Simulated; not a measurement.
**Si3H7Cl (built from SMILES [SiH3][SiH]([SiH3])Cl): search for a transition state**

Aim: find the saddle point of a extrusion of a silylene or germylene that is to form Si1–Cl3 and break Si1–Si2, Si2–Cl3, prove it by its vibrations, and relax downhill on both sides to see what it joins.

Method: PBE0-D4, def2-SVP first, then def2-TZVP; program: unnamed code, Gaussian basis.

115 further runs of the same task are left out: 1 that didn't finish, 114 set aside as unsound or not needed.

## Step 1: The starting structure

The guess: 11 atoms, charge 0, spin multiplicity 1.

Atoms are counted from 1 here; the program's logs count them from 0.

Bond lengths: Si1–Si2 2.476 Å, Si1–Cl3 2.339 Å, Si1–H6 1.467 Å, Si1–H7 1.464 Å, Si1–H8 1.497 Å, Si2–Cl3 2.398 Å, Si2–H4 1.484 Å, Si2–Si5 2.323 Å, Si5–H9 1.469 Å, Si5–H10 1.469 Å, Si5–H11 1.470 Å. Angles: Si2–Si1–Cl3 59.7°, Si2–Si1–H6 93.9°, Si2–Si1–H7 93.8°, Si2–Si1–H8 148.2°, Cl3–Si1–H6 119.4°, Cl3–Si1–H7 110.1°, Cl3–Si1–H8 88.7°, H6–Si1–H7 126.4°, H6–Si1–H8 99.6°, H7–Si1–H8 100.8°, Si1–Si2–Cl3 57.3°, Si1–Si2–H4 114.3°, Si1–Si2–Si5 135.0°, Cl3–Si2–H4 92.4°, Cl3–Si2–Si5 100.7°, H4–Si2–Si5 104.4°, Si1–Cl3–Si2 63.0°, Si2–Si5–H9 119.5° and more.

As a file:

```tsv
atom	x (Å)	y (Å)	z (Å)
Si1	-0.4925	-0.9097	1.9324
Si2	0.7800	0.0554	0.0407
Cl3	-0.7187	-1.7984	-0.2192
H4	1.9504	-0.7517	-0.3843
Si5	0.2342	1.3156	-1.8323
H6	0.7094	-1.2166	2.7155
H7	-1.3515	0.2658	2.0827
H8	-1.4012	-1.9873	2.4371
H9	0.2876	0.6951	-3.1630
H10	-1.1284	1.8525	-1.7129
H11	1.1307	2.4793	-1.8967
```

Distances that are to change: Si1–Cl3 2.34 Å, Si1–Si2 2.48 Å, Si2–Cl3 2.40 Å.

## Step 2: Constrained relaxation of the guess

File hold/in.yaml:

```yaml
crystal:
  periodic: [false, false, false]
  atoms:
    - {symbol: Si, position_ang: [-0.492500, -0.909700, 1.932400]}
    - {symbol: Si, position_ang: [0.780000, 0.055400, 0.040700]}
    - {symbol: Cl, position_ang: [-0.718700, -1.798400, -0.219200]}
    - {symbol: H, position_ang: [1.950400, -0.751700, -0.384300]}
    - {symbol: Si, position_ang: [0.234200, 1.315600, -1.832300]}
    - {symbol: H, position_ang: [0.709400, -1.216600, 2.715500]}
    - {symbol: H, position_ang: [-1.351500, 0.265800, 2.082700]}
    - {symbol: H, position_ang: [-1.401200, -1.987300, 2.437100]}
    - {symbol: H, position_ang: [0.287600, 0.695100, -3.163000]}
    - {symbol: H, position_ang: [-1.128400, 1.852500, -1.712900]}
    - {symbol: H, position_ang: [1.130700, 2.479300, -1.896700]}
basis:
  gaussian: {orbitals: def2-SVP}
hamiltonian: {xc: pbe0, dispersion: d4}
relax: {f_tol: 0.04, max_steps: 150, escape_saddle: false, constraints: [{distance: [0, 2]}, {distance: [0, 1]}, {distance: [1, 2]}]}
```

Started as:

```bash
$ dft run in.yaml --threads 4 --pin off --events-out ev --progress --plain --max-ram 9574MiB
```

Further steps of the session: A starting Hessian; Saddle search in the small basis; Saddle search in triple zeta; Checking the order of the point; Relaxing after a step of 0.30 Å one way along the mode; Relaxing after a step of 0.30 Å the other way along the mode.

What does the calculation give? Wanted: imaginary mode; barrier from the start side; barrier from the end side; energy of the step; pairs that change; zero-point energy at the saddle.

The runs gave:

```
                       quantity                                             value
                 imaginary mode                                         202i cm⁻¹
    barrier from the start side                                          2.120 eV
      barrier from the end side                                          0.081 eV
             energy of the step                                         +2.039 eV
              pairs that change  Si1–Cl3 formed, Si1–Si2 broken, Si2–Cl3 loosened
zero-point energy at the saddle                                          1.607 eV
```

**Reading.** The point has a single imaginary mode (202i cm⁻¹), as a transition state must. The two relaxations end on the structures that were planned. A bond meant to break is only loosened at the end: the products stay bound as an adduct. At PBE0-D4/def2-TZVP the electronic barrier is 2.120 eV, about 83 kT at 298 K, and the step runs 2.039 eV uphill. A step off the saddle overshot and began above it in energy, so the link to its end is likely but not proven. The ends are the nearest minima, not always the lowest complexes.

Time and hardware: 122 of the runs behind this (inputs of 5 to 11 atoms) took 0.51 s to 6.7 min of wall time each (median 6.3 s), on 4 threads of Intel Xeon at 2.5 GHz. For example: PBE0-D4/def2-SVP (5 runs, 11 atoms), 3 s to 2.7 min each; PBE0-D4/def2-TZVPP (5 runs, 5 to 11 atoms), 1.9 to 11 s each; PBE0-D4/def2-TZVP relaxation (2 runs, 5 to 6 atoms), 12 to 25 s each; PBE0-D4/def2-TZVP (2 runs, 11 atoms), 2.1 to 3 min each; PBE0-D4/def2-TZVP vibrational analysis (5 runs, 5 to 11 atoms), 21 s to 6.7 min each. This isn't a like-for-like benchmark. The hosts were shared, and the program was a development build.
